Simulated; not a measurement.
# CH₄K+: geometry optimisation

Aim: relax CH₄K+ at this level.

Method: RKS wB97X-V/def2-SVPD; program: unnamed code.

### Step 1. Where the work starts

6 atoms, charge 1, spin multiplicity 1.

Atoms are counted from 1 here; the program's logs count them from 0.

Bond lengths: C2–H3 1.107 Å, C2–H4 1.107 Å, C2–H5 1.103 Å, C2–H6 1.107 Å. Angles: H3–C2–H4 111.2°, H3–C2–H5 107.6°, H3–C2–H6 111.3°, H4–C2–H5 107.6°, H4–C2–H6 111.2°, H5–C2–H6 107.6°.

Geometry (Å):

```
K     0.2241    0.4927   -2.8545
C    -0.0433   -0.0952    0.5518
H     0.5501   -0.9212    0.1137
H     0.4665    0.8789    0.4201
H    -0.1292   -0.2838    1.6355
H    -1.0683   -0.0715    0.1334
```

### Step 2. Relaxation

The input, input.yaml:

```yaml
crystal:
  periodic: [false, false, false]
  atoms:
    - { symbol: K, position_ang: [0.224101, 0.492701, -2.854548] }
    - { symbol: C, position_ang: [-0.043281, -0.095214, 0.551834] }
    - { symbol: H, position_ang: [0.55011, -0.921195, 0.113745] }
    - { symbol: H, position_ang: [0.466539, 0.878885, 0.420084] }
    - { symbol: H, position_ang: [-0.129204, -0.283808, 1.635531] }
    - { symbol: H, position_ang: [-1.068266, -0.071469, 0.133353] }
total_charge: 1
basis:
  gaussian: { orbitals: def2-SVPD }
hamiltonian:
  xc: { name: wB97X-V }
output:
  forces: true
relax:
  f_tol: 0.003
  max_steps: 120
```

On the command line:

```sh
> dft run input.yaml --threads 1 --pin off --max-ram 2560MiB --backend cpu --events-out ev --progress --plain --runs-dir out
```

Standard output:

```text
Warning: RAYON_NUM_THREADS=1 ignored (pool sized by the plan → 1); use --threads N
The last accepted step is kept in <dir> (removed where the run ends without a failure and the disk answers)
Engine: dft, aarch64-unknown-linux-gnu
Functional definition: wB97X-V
  parameter omega = 0.3/bohr
  parameter cx = 0.167
  parameter cx1 = 0.603
  parameter cx2 = 1.194
  parameter css0 = 0.556
  parameter css1 = -0.257
  parameter cos0 = 1.219
  parameter cos1 = -1.850
  parameter b = 6.0
  parameter c = 0.01
  exchange = spin_sum(e_x_unif_sr(omega)*poly(b97_u_x, 1 - cx, cx1, cx2)) + cx*exact_x_sr(omega) + exact_x_lr(omega)
  correlation = spin_sum(e_c_pw_same_spin*poly(b97_u_same, css0, css1))
      + integral(e_c_pw_opposite_spin*poly(b97_u_opposite, cos0, cos1)) + vv10(b, c)
839 factors; integrals over basis functions are off by at most 1.9e-4 eV
310 factors; integrals over basis functions are off by at most 1.1e-5 eV
mean field evaluation 1: about -17410.5189 eV, gradient 5.3e1 eV
mean field evaluation 2: about -17414.1688 eV, gradient 3.5e1 eV
mean field evaluation 4: about -17417.1623 eV, gradient 1.9e-1 eV
mean field evaluation 8: about -17417.1647 eV, gradient 7.2e-4 eV
mean field -17417.16471834 eV, -640.0689976207 hartree, gradient 1.4e-5 eV, S^2 0.000000; 0 other end points of the search recorded, 0 dependent functions left out
the calculation of the forces begins
reference -17417.16471654 eV, -640.0689975544 hartree; 14, 14 occupied and 65, 65 virtual orbitals, 839 factors
relax step   1: F+E_penalty+E_count = -17417.16471834 eV  Δ(F+E_penalty+E_count) = +0.000e0 eV  max|allowed force component| = 2.111e-1 eV/Å  Δτ_max = 0.0000 Å  (20 SCF iters, accepted)
these checks for a lower state are left out or cut short: starts, cluster_reference, orbital_swaps, neighbouring_geometries, increment
839 factors; integrals over basis functions are off by at most 1.8e-4 eV
310 factors; integrals over basis functions are off by at most 1.0e-5 eV
mean field evaluation 16: about -17417.1753 eV, gradient 5.7e-6 eV
mean field -17417.17531714 eV, -640.0693871194 hartree, gradient 1.1e-5 eV, S^2 0.000000; 0 other end points of the search recorded, 0 dependent functions left out
the calculation of the forces begins
reference -17417.17531534 eV, -640.0693870534 hartree; 14, 14 occupied and 65, 65 virtual orbitals, 839 factors
relax step   2: F+E_penalty+E_count = -17417.17531714 eV  Δ(F+E_penalty+E_count) = -1.060e-2 eV  max|allowed force component| = 1.354e-1 eV/Å  Δτ_max = 0.0498 Å  (22 SCF iters, accepted)
these checks for a lower state are left out or cut short: starts, cluster_reference, orbital_swaps, neighbouring_geometries, increment
839 factors; integrals over basis functions are off by at most 1.8e-4 eV
310 factors; integrals over basis functions are off by at most 9.5e-6 eV
mean field -17417.20176844 eV, -640.0703591868 hartree, gradient 1.6e-5 eV, S^2 0.000000; 0 other end points of the search recorded, 0 dependent functions left out
the calculation of the forces begins
reference -17417.20176664 eV, -640.0703591208 hartree; 14, 14 occupied and 65, 65 virtual orbitals, 839 factors
relax step   3: F+E_penalty+E_count = -17417.20176844 eV  Δ(F+E_penalty+E_count) = -2.645e-2 eV  max|allowed force component| = 7.232e-2 eV/Å  Δτ_max = 0.1951 Å  (21 SCF iters, accepted)
these checks for a lower state are left out or cut short: starts, cluster_reference, orbital_swaps, neighbouring_geometries, increment
839 factors; integrals over basis functions are off by at most 1.8e-4 eV
310 factors; integrals over basis functions are off by at most 8.5e-6 eV
mean field -17417.19913086 eV, -640.0702622575 hartree, gradient 1.4e-5 eV, S^2 0.000000; 0 other end points of the search recorded, 0 dependent functions left out
the calculation of the forces begins
reference -17417.19912906 eV, -640.0702621912 hartree; 14, 14 occupied and 65, 65 virtual orbitals, 839 factors
relax step   4: F+E_penalty+E_count = -17417.19913086 eV  Δ(F+E_penalty+E_count) = +2.638e-3 eV  max|allowed force component| = 1.304e-1 eV/Å  Δτ_max = 0.1950 Å  (21 SCF iters, rejected (line search))
these checks for a lower state are left out or cut short: starts, cluster_reference, orbital_swaps, neighbouring_geometries, increment
839 factors; integrals over basis functions are off by at most 1.8e-4 eV
310 factors; integrals over basis functions are off by at most 9.2e-6 eV
mean field evaluation 32: about -17417.2062 eV, gradient 2.7e-5 eV
mean field -17417.20623861 eV, -640.0705234626 hartree, gradient 2.7e-5 eV, S^2 0.000000; 0 other end points of the search recorded, 0 dependent functions left out
the calculation of the forces begins
reference -17417.20623681 eV, -640.0705233963 hartree; 14, 14 occupied and 65, 65 virtual orbitals, 839 factors
relax step   5: F+E_penalty+E_count = -17417.20623861 eV  Δ(F+E_penalty+E_count) = -4.470e-3 eV  max|allowed force component| = 2.086e-2 eV/Å  Δτ_max = 0.0717 Å  (21 SCF iters, accepted)
these checks for a lower state are left out or cut short: starts, cluster_reference, orbital_swaps, neighbouring_geometries, increment
839 factors; integrals over basis functions are off by at most 1.8e-4 eV
310 factors; integrals over basis functions are off by at most 9.1e-6 eV
mean field -17417.20654009 eV, -640.0705345415 hartree, gradient 2.7e-5 eV, S^2 0.000000; 0 other end points of the search recorded, 0 dependent functions left out
the calculation of the forces begins
reference -17417.20653828 eV, -640.0705344752 hartree; 14, 14 occupied and 65, 65 virtual orbitals, 839 factors
relax step   6: F+E_penalty+E_count = -17417.20654009 eV  Δ(F+E_penalty+E_count) = -3.015e-4 eV  max|allowed force component| = 2.475e-3 eV/Å  Δτ_max = 0.0200 Å  (21 SCF iters, accepted)
839 factors; integrals over basis functions are off by at most 1.8e-4 eV
310 factors; integrals over basis functions are off by at most 9.1e-6 eV
mean field -17417.20654009 eV, -640.0705345415 hartree, gradient 2.7e-5 eV, S^2 0.000000; 1 other end points of the search recorded, 0 dependent functions left out
the calculation of the forces begins
reference -17417.20653828 eV, -640.0705344752 hartree; 14, 14 occupied and 65, 65 virtual orbitals, 839 factors
Total energy: -17417.20653828 eV, -640.0705344752 hartree
Atom 0 at     0.198576     0.436396    -2.523690 Å, force    -0.000186    -0.000413     0.002475 eV/Å
Atom 1 at    -0.038071    -0.083683     0.483859 Å, force    -0.000127    -0.000250     0.001433 eV/Å
Atom 2 at     0.552605    -0.907622     0.051674 Å, force    -0.000054     0.000372    -0.000949 eV/Å
Atom 3 at     0.469531     0.886077     0.355567 Å, force    -0.000034    -0.000056    -0.001045 eV/Å
Atom 4 at    -0.122908    -0.270172     1.561347 Å, force     0.000089     0.000179    -0.000954 eV/Å
Atom 5 at    -1.059733    -0.061095     0.071242 Å, force     0.000312     0.000169    -0.000959 eV/Å
Dipole moment:     0.062985     0.138422    -0.800465 e Å
```

It took 52 s on 1 thread of Arm Neoverse V2, shared host; peak memory 0.23 GiB.

Step by step: (the energy doesn't fall at every step)

```tsv
step	energy from step 1 (eV)	largest force component (eV/Å)
1	0.0000	0.2111
2	-0.0106	0.1354
3	-0.0370	0.0723
4	-0.0344	0.1304
5	-0.0415	0.0209
6	-0.0418	0.0025
```

Bonds that changed most:

```tsv
bond	before (Å)	after (Å)	change (Å)
K1–C2	3.467	3.061	-0.406
K1–H4	3.306	2.927	-0.379
K1–H3	3.304	2.926	-0.377
K1–H6	3.304	2.927	-0.377
C2–H5	1.103	1.097	-0.007
C2–H6	1.107	1.102	-0.005
C2–H3	1.107	1.102	-0.005
C2–H4	1.107	1.102	-0.005
```

### Step 3. Summary of results

| quantity | value |
| --- | --- |
| energy gained | 0.0418 eV |
| root mean square move | 0.151 Å |

Bond lengths: K1–C2 3.061 Å, K1–H3 2.926 Å, K1–H4 2.927 Å, K1–H6 2.927 Å, C2–H3 1.102 Å, C2–H4 1.102 Å, C2–H5 1.097 Å, C2–H6 1.102 Å. Angles: C2–K1–H3 21.1°, C2–K1–H4 21.1°, C2–K1–H6 21.1°, H3–K1–H4 36.3°, H3–K1–H6 36.3°, H4–K1–H6 36.3°, K1–C2–H3 72.6°, K1–C2–H4 72.6°, K1–C2–H5 180.0°, K1–C2–H6 72.6°, H3–C2–H4 111.4°, H3–C2–H5 107.4°, H3–C2–H6 111.4°, H4–C2–H5 107.4°, H4–C2–H6 111.4°, H5–C2–H6 107.4°, K1–H3–C2 86.4°, K1–H4–C2 86.4° and more. No frequencies were computed here.
